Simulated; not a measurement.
# AlN: the cost of one run

Program: an electronic-structure code. Level of theory: DFT PBE, scalar-relativistic, plane waves, PAW. These are calculated values, not measurements.

28 further runs of the same task are left out: 28 set aside as unsound or not needed. Runs told in other sessions of the task aren't counted.

## (1) The starting structure

Symmetry: P-6m2, No. 187, hexagonal system. Conventional cell: a = 3.032 Å, b = 3.032 Å, c = 28.000 Å, α = 90.00°, β = 90.00°, γ = 120.00°. Al (site symmetry -6m2) is surrounded by 3 N at 1.75 Å. N (site symmetry -6m2) is surrounded by 3 Al at 1.75 Å.

Structure file:

```
CELL_PARAMETERS angstrom
3.03200 0.00000 0.00000
-1.51600 2.62579 0.00000
0.00000 0.00000 28.00000
ATOMIC_POSITIONS crystal
Al 0.33333 0.66667 0.50000
N 0.66667 0.33333 0.50000
```

This is the geometry of the first run shown, built on a cell relaxed beforehand with the same method.

## (2) The scan

Atoms count from 1 in the order of the input.

The lattice constant and the buckling of a sheet are varied, nothing relaxed.

The axes are (1) lattice constant a of the sheet (both vectors scaled alike): 8 values from 2.931 to 3.283 Å; (2) buckling: height of Al1 above N2: 8 values from 0.000 to 1.000 Å.

Nothing else is relaxed. Points are written as (first, second).

## (3) The run at (3.032 Å, 0.000 Å)

Along c the cell is not periodic, so the sheet has no images above or below.

input.yaml

```yaml
crystal:
  lattice:
    - [3.032, 0.0, 0.0]
    - [-1.516, 2.6257890243, 0.0]
    - [0.0, 0.0, 28.0]
  atoms:
    - { symbol: Al, position: [0.3333333333, 0.6666666667, 0.5] }
    - { symbol: "N", position: [0.6666666667, 0.3333333333, 0.5] }
  periodic: [true, true, false]
basis:
  ecutwfc: 420
kpoints:
  mp_grid: { grid: [9, 9, 1] }
hamiltonian:
  xc: pbe
  pseudopotentials: { kind: paw, paw: { folder: soft_1 } }
scf:
  occupations: { method: gaussian, width: 0.02 }
output:
  forces: true
  stress: true
  eigenvalues: true
```

Started as:

```console
$ dft run input.yaml --threads 1 --pin off --max-ram 3072MiB --backend cpu --events-out ev --progress --plain --runs-dir out
```

Q: Estimate wall time and peak memory on 1 thread of Arm Neoverse V2, shared host.

About 3 s, with a peak of 0.36 GiB.
